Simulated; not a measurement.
**KH: a trial structure relaxed**

The task: take a trial cell of KH to zero force and stress, then test the end with a random kick.

Method: DFT PBE, scalar-relativistic, plane waves, PAW.

## (1) The starting structure

The structure is trigonal, space group P3m1 (No. 156). The conventional cell has a = 4.085 Å, b = 4.085 Å, c = 15.000 Å, α = 90.00°, β = 90.00°, γ = 120.00°. K (site symmetry 3m) is surrounded by 3 H at 2.42 Å. Around H (site symmetry 3m) lie 3 K at 2.42 Å.

Structure file:

```cif
data_structure
_symmetry_space_group_name_H-M 'P3m1'
_symmetry_Int_Tables_number 156
_cell_length_a 4.0853
_cell_length_b 4.0853
_cell_length_c 15.0000
_cell_angle_alpha 90.000
_cell_angle_beta 90.000
_cell_angle_gamma 120.000
_cell_volume 216.81
loop_
_atom_site_label
_atom_site_type_symbol
_atom_site_symmetry_multiplicity
_atom_site_Wyckoff_symbol
_atom_site_fract_x
_atom_site_fract_y
_atom_site_fract_z
_atom_site_occupancy
K1 K 1 b 0.33333 0.66667 0.51797 1
H1 H 1 c 0.66667 0.33333 0.48203 1
```

The cell is invented: species swapped into a sheet modelled on a layer of GaGe, with H on the Ga sites and K on the Ge sites. Lengths come from tabulated atomic sizes and are only a guess.

Only a and b are periodic; c spans vacuum, so the box's volume, pressure and space group aren't properties of the sheet.

## (2) A first look at the guess

Contents of input.yaml:

```yaml
crystal:
  lattice:
    - [4.08533155, 0.0, 0.0]
    - [-2.04266626, 3.53800071, 0.0]
    - [0.0, 0.0, 15.0]
  atoms:
    - { symbol: K, position: [0.33333333, 0.66666667, 0.51797039] }
    - { symbol: H, position: [0.66666667, 0.33333333, 0.48202961] }
  periodic: [true, true, false]
basis:
  ecutwfc: 420
kpoints:
  mp_grid: { grid: [6, 6, 1] }
hamiltonian:
  xc: pbe
scf:
  occupations: { method: gaussian, width: 0.1 }
  lower_state_search: "off"
output:
  forces: true
  stress: true
  eigenvalues: true
```

Command:

```console
> dft run input.yaml --threads 1 --pin off --max-ram 2048MiB --backend cpu --events-out ev --progress --plain --runs-dir out
```

What it wrote, shortened:

```text
Warning: crystal.periodic: the lattice vector that does not repeat stood 0.000° off the slab's normal, 15.000 Å along it as the deck builds it. The run solves the slab on a vector along the normal, 24.878 Å long, with every atom where it was (on the deck's vector they left 14.46 Å outside [...]
Warning: the atoms were moved onto the symmetric positions of the space group found under crystal.symmetry.tolerance 1.0e-5 (fractional; no operation is sought that the atoms, as they stand in a round, miss by more than twice it, and no atom is moved by as much as it), and the run uses [...]
Warning: RAYON_NUM_THREADS=1 ignored (pool sized by the plan → 1); use --threads N
[...]
Pseudopotentials: kind: paw
Pseudopotential: K, paw, valence charge 9, recommended cutoff 420 eV (normal), K.paw
Pseudopotential: H, paw, valence charge 1, recommended cutoff 420 eV (normal), H.paw
Functional definition: PBE
[...]
Crystal: 2 atoms, lattice volume = 359.588 Å³
[...]
k-points: 7 of 36 (time reversal used)
[...]
SCF iter   1: F=—  HF=-1553.518259 eV  |F-HF|=—  |Δ(HF+E_count)|=         —  Δρ=1.11e-3  dr2=2.50e-2  ethr=1.77e-3  ⟨swp⟩=7.0  Hψ=556  notcnv=0
[...]
SCF iter   6: F=-1553.515980 eV  HF=-1553.515980 eV  |F-HF|=1.14e-7  |Δ(HF+E_count)|=   8.30e-7  Δρ=3.25e-6  dr2=3.70e-8  ethr=1.00e-9  ⟨swp⟩=10.4  Hψ=438  notcnv=0
[...]
SCF converged after 6 iterations
Free energy (F): -1553.515980 eV
[...]
E sigma→0 (E₀):  -1553.515980 eV
Fermi energy:    -2.868979 eV
[...]
--- Forces (eV/Å), atoms counted from 1 ---
  atom   1  K      0.00000000     0.00000000    -0.34645536
  atom   2  H     -0.00000000    -0.00000000     0.34639455
[...]
--- 2D stress c σ (N/m, compression-positive) ---
        1.479171      -0.000000       0.000000
       -0.000000       1.479171       0.000000
        0.000000       0.000000       0.000000
  P = ½ c Tr σ = 1.4792 N/m
--- Band table (eV; the first three rows and the last of 7) ---
  k-point 0: bands = ["-33.0579", "-16.7074", "-16.4185", "-16.4185", "-4.9746", "-2.0632 (-2.0640°)", "-0.9200", "0.1630", "0.5972"]
[...]
  ° read free of the cell's end (the report's vacuum.weakly_bound_levels)
```

It took 2.1 s on 1 thread of Arm Neoverse V2, shared host; peak memory 0.39 GiB.

Read-out: largest force 0.35 eV/Å, gap on this mesh 1.62 eV. A guess like this is first relaxed loosely on the coarse mesh.

[end of part 1 of 3]
